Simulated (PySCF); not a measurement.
# IrF4: ligand-field states

Aim: compute the ligand-field states of IrF4.

Computed with PySCF 2.14.0 and routines of our own; the level stands in each step. Atoms count from 0.

## Step 1: The system as given

5 atoms, charge 0, states of the metal's open shell are computed; geometry from: model geometry, bond lengths from ionic radii.

## Step 2: Ligand-field states: state-averaged CASSCF

Job settings and geometry (Å):

```
{"job": {"kind": "lf", "basis": {"metal": "x2c-TZVPall", "ligand": "x2c-SVPall"}, "nevpt": true}, "charge": 0, "metal": "Ir", "open_shell": "d5"}
Ir     0.000000     0.000000     0.000000
F      1.042117     1.042117     1.042118
F     -1.042117    -1.042117     1.042118
F     -1.042117     1.042117    -1.042118
F      1.042117    -1.042117    -1.042118
```

With the program's defaults for keys left out, this is: state-averaged CASSCF of the metal d shell, SC-NEVPT2 on the averaged canonical orbitals, state-interaction spin-orbit coupling.

The run is started by

```sh
$ OMP_NUM_THREADS=1 python lf_run.py task.json out
```

One launch serves the whole session: the jobs run in the order shown.

The log of the run:

```text
basis functions 137, electrons 113, active (5e, 5o)
stage 1: DIIS on the effective Fock matrix, level shift 0.30
cycle   1  E = -18223.0507279179  dE = -1.822e+04  max|g| = 7.940e-01
cycle   2  E = -18222.1408842618  dE =  9.098e-01  max|g| = 6.843e-01
cycle   3  E = -18223.4421022963  dE = -1.301e+00  max|g| = 6.086e-01
cycle   4  E = -18224.0948042618  dE = -6.527e-01  max|g| = 7.256e-02
cycle   5  E = -18224.1019963607  dE = -7.192e-03  max|g| = 2.681e-02
cycle   6  E = -18224.1033273257  dE = -1.331e-03  max|g| = 9.543e-03
cycle   7  E = -18224.1036654519  dE = -3.381e-04  max|g| = 7.073e-03
cycle   8  E = -18224.1037804070  dE = -1.150e-04  max|g| = 2.355e-03
cycle   9  E = -18224.1037945010  dE = -1.409e-05  max|g| = 1.385e-03
cycle  10  E = -18224.1037985541  dE = -4.053e-06  max|g| = 5.177e-04
cycle  11  E = -18224.1037992356  dE = -6.815e-07  max|g| = 2.368e-04
cycle  12  E = -18224.1037993754  dE = -1.398e-07  max|g| = 1.059e-04
cycle  13  E = -18224.1037993957  dE = -2.033e-08  max|g| = 6.720e-05
cycle  14  E = -18224.1037994014  dE = -5.679e-09  max|g| = 3.531e-05
cycle  15  E = -18224.1037994028  dE = -1.401e-09  max|g| = 1.843e-05
cycle  16  E = -18224.1037994031  dE = -3.311e-10  max|g| = 1.029e-05
cycle  17  E = -18224.1037994032  dE = -1.019e-10  max|g| = 5.734e-06
converged average energy = -18224.1037994032

 mult deg   label        CASSCF/cm-1   NEVPT2/cm-1
   2   3   2T2                 0.0           0.0
   6   1   6A1             -1114.2        4739.9
   4   3   4T1              4680.5        6359.2
   4   3   4T2              8174.1        9505.3
   2   1   2A2             11898.8       12680.5
   2   3   2T1             13899.6       14586.3
   2   2   2E              15038.5       15220.7
   2   3   2T2             16445.7       16260.9
   2   3   2T1             21435.0       20086.0
   4   3   4T2             19230.2       20442.1
   2   1   2A1             21423.5       20619.0
   4   1   4A1             18816.1       21142.1
   2   3   2T2             23094.2       21662.5
   4   2   4E              19483.4       21829.2
   4   2   4E              24846.5       24821.5
   2   2   2E              26380.7       25691.6
   4   3   4T1             28888.0       28258.9
   2   3   2T2             28262.4       28359.5
   2   1   2A1             28334.4       29031.8
   2   3   2T2             33001.1       31492.9
   2   2   2E              33445.8       32044.2
   4   1   4A2             32167.8       32052.6
   2   3   2T1             33595.1       32665.8
   2   3   2T1             33859.4       33378.1
   2   1   2A2             36924.0       35495.9
   2   1   2A1             40605.6       37132.6
   2   2   2E              40000.8       37432.5
   2   3   2T1             40524.7       37910.8
   2   3   2T2             42192.3       40106.3
   4   3   4T1             40104.8       40380.1
   4   3   4T2             44098.2       43618.3
   2   2   2E              48259.7       44416.3
   2   1   2A2             46994.9       45704.8
   2   3   2T1             47657.3       47185.3
   2   3   2T1             52771.9       48228.3
   2   2   2E              53215.4       48783.9
   2   3   2T2             52819.6       49078.5
   2   3   2T2             58482.2       52585.5
   2   1   2A1             59177.7       54369.3
   2   3   2T2             56877.3       54796.7
   2   3   2T1             66700.3       57530.0
   2   2   2E              75619.8       64756.3
   2   3   2T2             77286.3       69848.2

spin-orbit levels / cm-1
      0.00  x2  2T2 0.61 4T1 0.20 4T2 0.05
      0.02  x2  2T2 0.61 4T1 0.20 4T2 0.05
   1764.46  x2  2T2 0.39 4T1 0.37 6A1 0.14
   7113.66  x2  6A1 0.55 4T1 0.24 2T2 0.15
   7113.67  x2  6A1 0.55 4T1 0.24 2T2 0.15
   8874.90  x2  6A1 0.55 2T2 0.30 2A2 0.04
  11238.87  x2  4T1 0.92
  11404.84  x2  4T1 0.83 2T2 0.05 4T2 0.03
  11404.86  x2  4T1 0.83 2T2 0.05 4T2 0.03
  14151.67  x2  4T2 0.84
  14151.71  x2  4T2 0.84
  14153.26  x2  4T2 0.73 2A2 0.16 2T2 0.04
  14171.84  x2  4T2 0.86
  14601.04  x2  4T2 0.79 2T2 0.05 2T2 0.04
  14601.07  x2  4T2 0.79 2T2 0.05 2T2 0.04
  16662.43  x2  2A2 0.42 4T2 0.29 4T2 0.11
  16794.65  x2  4T1 0.41 6A1 0.31 2T2 0.09
  16794.66  x2  4T1 0.41 6A1 0.31 2T2 0.09
  17716.22  x2  2T1 0.82 4E 0.10
  17741.96  x2  4T1 0.40 6A1 0.23 2T2 0.15
  18217.33  x2  2T1 0.55 4A1 0.13 4T1 0.07
  18217.35  x2  2T1 0.55 4A1 0.13 4T1 0.07
  19979.35  x2  2E 0.55 2T1 0.10 4T2 0.08
  19979.37  x2  2E 0.55 2T1 0.10 4T2 0.08
  20042.63  x2  2T2 0.53 4E 0.12 4E 0.11
  20370.18  x2  2T2 0.68 4E 0.07 4T2 0.06
  20370.19  x2  2T2 0.68 4E 0.07 4T2 0.06
  22384.78  x2  2T1 0.54 4T2 0.23 2A1 0.09
  22648.21  x4  2T1 0.33 4T2 0.25 2T2 0.19
```

Run time: 15 s. Hardware: 1 thread of Arm Neoverse V2, shared host; peak memory 0.34 GiB.

Warnings kept with the result: strongly covalent, metal-shell active space is small for this complex.

From this job:

```csv
quantity,value
spin-orbit constant ζ,3422 cm⁻¹
```

Powder susceptibility:

```csv
T (K),χT (cm³ K/mol),μ(eff)
2,0.250,1.41
5,0.252,1.42
10,0.254,1.43
20,0.259,1.44
30,0.264,1.45
50,0.274,1.48
75,0.287,1.51
100,0.299,1.55
150,0.324,1.61
200,0.349,1.67
250,0.374,1.73
300,0.399,1.79
```

The fields below are evaluated on a grid from the run's orbitals.

The spin density lies nearest to Ir0 72 %; 4 F atoms about 7 % each.

## Step 3: Ligand-field states: state-averaged CASSCF (angle to the S4 axis at 45°)

Job settings and geometry (Å):

```
{"job": {"kind": "lf", "basis": {"metal": "x2c-TZVPall", "ligand": "x2c-SVPall"}, "nevpt": true, "reuse": true}, "charge": 0, "metal": "Ir", "open_shell": "d5"}
Ir     0.000000     0.000000     0.000000
F      0.902500     0.902500     1.276328
F     -0.902500    -0.902500     1.276328
F     -0.902500     0.902500    -1.276328
F      0.902500    -0.902500    -1.276328
```

Method: state-averaged CASSCF of the metal d shell, SC-NEVPT2 on the averaged canonical orbitals, state-interaction spin-orbit coupling.

The log of the run:

```text
basis functions 137, electrons 113, active (5e, 5o)
start from the orbitals of the previous structure
stage 1: DIIS on the effective Fock matrix, level shift 0.30
cycle   1  E = -18221.5300921976  dE = -1.822e+04  max|g| = 9.077e+00
cycle   2  E = -18223.9122528229  dE = -2.382e+00  max|g| = 5.424e-01
cycle   3  E = -18224.0682705970  dE = -1.560e-01  max|g| = 1.126e-01
cycle   4  E = -18224.0840135628  dE = -1.574e-02  max|g| = 5.884e-02
cycle   5  E = -18224.0912259339  dE = -7.212e-03  max|g| = 2.698e-02
cycle   6  E = -18224.0924304489  dE = -1.205e-03  max|g| = 1.588e-02
cycle   7  E = -18224.0927178312  dE = -2.874e-04  max|g| = 6.719e-03
cycle   8  E = -18224.0927895210  dE = -7.169e-05  max|g| = 3.174e-03
cycle   9  E = -18224.0928024104  dE = -1.289e-05  max|g| = 1.322e-03
cycle  10  E = -18224.0928051772  dE = -2.767e-06  max|g| = 6.322e-04
cycle  11  E = -18224.0928057227  dE = -5.455e-07  max|g| = 3.095e-04
cycle  12  E = -18224.0928058489  dE = -1.261e-07  max|g| = 1.485e-04
cycle  13  E = -18224.0928058774  dE = -2.857e-08  max|g| = 7.029e-05
cycle  14  E = -18224.0928058835  dE = -6.105e-09  max|g| = 3.226e-05
cycle  15  E = -18224.0928058848  dE = -1.251e-09  max|g| = 1.470e-05
cycle  16  E = -18224.0928058851  dE = -2.947e-10  max|g| = 6.252e-06
converged average energy = -18224.0928058851

 mult deg   label        CASSCF/cm-1   NEVPT2/cm-1
   2   1   2B2                 0.0           0.0
   2   1   2B1              7581.1        8030.3
   4   2   4E               8038.5       11038.7
   2   1   2A1             12039.8       11215.9
   2   2   2E              12674.3       14430.8
   4   2   4E              11816.9       14911.2
   6   1   6A1              8167.5       16441.0
   2   2   2E              18072.9       19796.2
   4   2   4E              18606.6       20479.7
   2   2   2E              20990.6       22320.5
   2   2   2E              23502.1       24687.5
   4   1   4A2             22278.6       26349.1
   2   2   2E              25277.9       26451.0
   2   2   2E              28691.4       29068.2
   4   1   4B1             25951.2       31032.0
   4   1   4B2             26261.3       31303.1
   4   1   4B2             28760.9       31938.2
   2   2   2E              33900.5       32361.1
   4   1   4A1             27767.1       32430.3
   2   2   2E              33426.3       32747.0
   2   1   2B1             30276.8       33410.4
   2   1   2A2             30584.0       33719.3
   4   1   4A1             29805.9       34288.5
   4   1   4B1             31707.0       34324.6
   2   1   2B2             32188.8       35037.0
   2   1   2A1             34307.7       36351.6
   4   1   4A1             36113.6       38389.7
   4   1   4A2             36253.2       39026.6
   2   1   2A2             36634.5       39080.3
   2   1   2A1             36320.8       40219.1
   2   1   2B2             37239.1       40254.7
   2   1   2A1             39111.4       41464.8
   2   1   2B1             39055.6       41567.2
   2   1   2A2             40321.9       41766.3
   2   1   2A1             40648.2       42058.2
   2   1   2B2             40993.4       42482.5
   2   1   2B1             41377.4       42649.2
   2   2   2E              44888.9       43108.4
   4   1   4B2             41955.4       43991.2
   2   1   2B2             44423.2       45238.1
   4   1   4B1             43514.6       45794.1
   4   1   4A2             44185.0       45955.9
   2   1   2A2             44926.2       46702.7
   2   1   2A2             46028.3       47021.8
   2   1   2B1             45280.0       47412.8
   2   1   2B1             47431.3       47427.0
   2   1   2A1             46665.7       48092.1
   2   1   2B2             47510.1       48133.8
   2   1   2A1             50377.7       49175.1
   4   2   4E              48012.5       52268.4
   2   1   2A2             50228.5       52605.3
   2   1   2A1             54841.6       52613.1
   2   1   2B1             54196.3       53229.5
   2   1   2B2             56288.8       55174.7
   2   2   2E              53634.3       55441.1
   2   1   2B2             57113.4       55726.8
   4   2   4E              53989.9       56463.1
   2   1   2A1             59299.7       56557.0
   2   1   2A2             59678.5       57167.9
   2   1   2B1             60413.1       58475.7

spin-orbit levels / cm-1
      0.00  x2  2B2 0.67 4E 0.16 2B1 0.10
  10613.28  x2  2B1 0.37 4E 0.27 4E 0.11
  10941.76  x2  2E 0.34 4E 0.28 4E 0.15
  12108.19  x2  4E 0.23 2B1 0.18 2E 0.17
  12730.51  x2  4E 0.56 6A1 0.17 2B1 0.16
  13803.42  x2  2A1 0.68 4E 0.20
  15339.44  x2  4E 0.69 4E 0.10 4E 0.08
  15465.22  x2  4E 0.44 4E 0.21 2A1 0.11
  16012.41  x2  4E 0.32 4E 0.31 2E 0.15
  17030.45  x2  4E 0.78 6A1 0.12
  18989.88  x2  4E 0.49 6A1 0.23 4E 0.16
  19164.79  x2  2E 0.32 4E 0.28 6A1 0.23
  20069.72  x2  6A1 0.34 2E 0.32 2E 0.10
  21146.52  x2  6A1 0.36 4E 0.16 2E 0.12
  21895.23  x2  4E 0.40 6A1 0.13 4E 0.12
  21940.92  x2  2E 0.65 4E 0.12 4B1 0.04
  22262.44  x2  6A1 0.24 2E 0.21 4E 0.18
  23596.41  x2  4E 0.63 2E 0.10 2E 0.07
  23679.88  x2  2E 0.40 2E 0.12 4E 0.11
  24646.50  x2  6A1 0.42 4E 0.38 4E 0.06
  25299.95  x2  4E 0.62 4E 0.16 6A1 0.11
  25541.00  x2  2E 0.72 2E 0.06 4E 0.04
  26136.13  x2  2E 0.63 4E 0.09 4A1 0.08
  27657.04  x2  4E 0.77 4E 0.07 2E 0.05
  28160.98  x2  2E 0.38 2E 0.14 4E 0.14
  29271.85  x2  2E 0.29 2E 0.15 2E 0.15
  30710.49  x2  2E 0.38 2E 0.17 4E 0.16
  31002.60  x2  2E 0.57 4E 0.13 4B1 0.07
  32067.20  x2  4A2 0.61 6A1 0.08 4A1 0.05
  32077.43  x2  4A2 0.62 6A1 0.09 2A1 0.06
```

Run time: 9 s. Hardware: 1 thread of Arm Neoverse V2, shared host; peak memory 0.35 GiB.

Warnings kept with the result: strongly covalent, metal-shell active space is small for this complex.

From this job:

```csv
quantity,value
spin-orbit constant ζ,3417 cm⁻¹
```

Powder susceptibility:

```csv
T (K),χT (cm³ K/mol),μ(eff)
2,0.713,2.39
20,0.715,2.39
100,0.723,2.40
300,0.742,2.44
```

## Step 4: Ligand-field states: state-averaged CASSCF (angle to the S4 axis at 50°)

Job settings and geometry (Å):

```
{"job": {"kind": "lf", "basis": {"metal": "x2c-TZVPall", "ligand": "x2c-SVPall"}, "nevpt": true, "reuse": true}, "charge": 0, "metal": "Ir", "open_shell": "d5"}
Ir     0.000000     0.000000     0.000000
F      0.977724     0.977724     1.160232
F     -0.977724    -0.977724     1.160232
F     -0.977724     0.977724    -1.160232
F      0.977724    -0.977724    -1.160232
```

Method: state-averaged CASSCF of the metal d shell, SC-NEVPT2 on the averaged canonical orbitals, state-interaction spin-orbit coupling.

The log of the run:

```text
basis functions 137, electrons 113, active (5e, 5o)
start from the orbitals of the previous structure
stage 1: DIIS on the effective Fock matrix, level shift 0.30
cycle   1  E = -18223.3323093750  dE = -1.822e+04  max|g| = 3.352e+00
cycle   2  E = -18224.0476115687  dE = -7.153e-01  max|g| = 3.088e-01
cycle   3  E = -18224.0946970639  dE = -4.709e-02  max|g| = 7.870e-02
cycle   4  E = -18224.1000107712  dE = -5.314e-03  max|g| = 3.309e-02
cycle   5  E = -18224.1012418195  dE = -1.231e-03  max|g| = 1.419e-02
cycle   6  E = -18224.1014710772  dE = -2.293e-04  max|g| = 6.993e-03
cycle   7  E = -18224.1015377539  dE = -6.668e-05  max|g| = 2.899e-03
cycle   8  E = -18224.1015515879  dE = -1.383e-05  max|g| = 1.569e-03
cycle   9  E = -18224.1015541424  dE = -2.554e-06  max|g| = 7.902e-04
cycle  10  E = -18224.1015546361  dE = -4.937e-07  max|g| = 3.550e-04
cycle  11  E = -18224.1015547430  dE = -1.070e-07  max|g| = 1.712e-04
cycle  12  E = -18224.1015547658  dE = -2.279e-08  max|g| = 7.982e-05
cycle  13  E = -18224.1015547708  dE = -4.926e-09  max|g| = 3.649e-05
cycle  14  E = -18224.1015547717  dE = -9.823e-10  max|g| = 1.670e-05
cycle  15  E = -18224.1015547719  dE = -1.673e-10  max|g| = 7.341e-06
converged average energy = -18224.1015547719

 mult deg   label        CASSCF/cm-1   NEVPT2/cm-1
   2   1   2B2                 0.0           0.0
   2   2   2E               6771.7        7517.2
   4   2   4E               6708.9        8850.7
   6   1   6A1              3621.6       10272.4
   2   1   2B1             10664.6       11232.9
   4   2   4E               9996.7       11908.6
   2   1   2A1             16400.2       15769.9
   4   1   4A2             13779.0       16165.3
   2   2   2E              16331.3       17435.9
   2   2   2E              18912.2       19253.3
   4   2   4E              19927.7       21144.7
   4   1   4B2             18525.7       21328.4
   2   2   2E              22945.1       22417.5
   2   1   2B1             22127.3       23412.9
   2   1   2A2             22535.8       23985.6
   2   2   2E              24860.8       24041.5
   2   1   2B2             24817.4       25650.1
   4   1   4B2             23897.4       25657.2
   4   1   4B1             23254.0       26494.6
   4   1   4A1             23428.5       26546.7
   2   1   2A1             27120.5       27413.5
   4   1   4A1             24740.3       27711.1
   4   1   4B1             28289.5       29110.1
   2   2   2E              29115.3       29338.1
   2   1   2A2             30967.2       31018.0
   4   1   4A1             30599.3       31275.2
   2   2   2E              33923.3       32621.6
   2   1   2A1             31372.6       32797.1
   2   2   2E              34777.5       33271.0
   4   1   4A2             32753.9       33376.3
   2   1   2B2             32098.7       33404.9
   2   1   2B2             33968.8       33462.6
   2   1   2B1             33253.6       34062.2
   2   1   2A1             33610.7       34428.2
   2   1   2A2             35763.5       35752.4
   2   1   2A1             37282.1       36762.4
   2   1   2B2             38791.3       37801.4
   2   1   2B1             38629.9       38076.9
   4   1   4B1             37656.0       38475.7
   4   2   4E              38026.5       39053.6
   2   1   2A2             40093.4       40285.8
   2   1   2B1             41307.2       40462.0
   2   2   2E              41428.1       41608.5
   4   1   4B2             42160.9       42502.4
   2   1   2A1             45375.0       42577.9
   2   1   2A2             43664.9       42580.7
   4   1   4A2             42006.2       42709.5
   2   1   2B1             43892.0       42739.6
   2   1   2A1             44157.5       43375.3
   2   1   2B2             44891.0       44001.2
   2   2   2E              49923.0       46800.8
   4   2   4E              46504.7       47571.9
   2   1   2A1             51181.8       47947.0
   2   2   2E              48789.9       48194.1
   2   1   2B1             50650.2       48734.4
   2   1   2A2             48878.1       49720.0
   2   1   2A1             55625.4       51227.9
   2   2   2E              52200.0       51384.4
   2   1   2B2             54561.6       51609.8
   2   1   2B1             54919.9       51653.2

spin-orbit levels / cm-1
      0.00  x2  2B2 0.63 4E 0.21 2B1 0.06
   5665.27  x2  2E 0.51 4E 0.17 4E 0.09
   6784.71  x2  2E 0.31 4E 0.27 6A1 0.18
   9761.78  x2  6A1 0.39 4E 0.37 2B2 0.13
  11657.24  x2  6A1 0.40 4E 0.33 2E 0.15
  12463.61  x2  2E 0.21 6A1 0.21 4E 0.20
  13422.29  x2  4E 0.77 4E 0.07 2E 0.06
  13995.55  x2  2B1 0.37 4E 0.33 4E 0.08
  14215.92  x2  4E 0.39 4E 0.27 6A1 0.13
  15189.03  x2  4E 0.79 6A1 0.07 2E 0.04
  15269.39  x2  6A1 0.34 4E 0.21 4E 0.16
  16150.29  x2  4E 0.45 6A1 0.16 4E 0.13
  16481.81  x2  4E 0.51 4A2 0.11 4E 0.09
  17614.02  x2  4E 0.42 4A2 0.17 4E 0.08
  18803.35  x2  2A1 0.69 4E 0.09 2E 0.05
  19842.82  x2  2E 0.74 4B1 0.06 2A1 0.04
  20257.61  x2  6A1 0.37 4E 0.28 4E 0.21
  20619.60  x2  2E 0.59 4A1 0.07 2E 0.06
  21585.63  x2  2E 0.48 4E 0.15 4A1 0.06
  22070.01  x2  2E 0.62 4B2 0.07 4A2 0.04
  22756.68  x2  4E 0.33 2E 0.32 2E 0.04
  22933.53  x2  4E 0.25 4A2 0.18 2E 0.09
  23298.14  x2  4A2 0.52 6A1 0.17 4B2 0.06
  23682.39  x2  4B2 0.24 4A2 0.16 2E 0.11
  24628.11  x2  2B1 0.26 2E 0.12 4B2 0.10
  25446.42  x2  2A2 0.29 4A1 0.16 4E 0.14
  25616.31  x2  2E 0.25 4B2 0.19 2A2 0.12
  25889.56  x2  4B2 0.33 4E 0.27 4B2 0.08
  26204.87  x2  4B2 0.43 2A2 0.13 2E 0.10
  26488.15  x2  4E 0.42 4B2 0.08 2B1 0.08
```

Run time: 8.8 s. Hardware: 1 thread of Arm Neoverse V2, shared host; peak memory 0.35 GiB.

Warnings kept with the result: strongly covalent, metal-shell active space is small for this complex.

In short:

```csv
quantity,value
spin-orbit constant ζ,3422 cm⁻¹
```

Powder susceptibility:

```csv
T (K),χT (cm³ K/mol),μ(eff)
2,0.648,2.28
20,0.650,2.28
100,0.660,2.30
300,0.684,2.34
```

(Continued in part 2 of 3.)
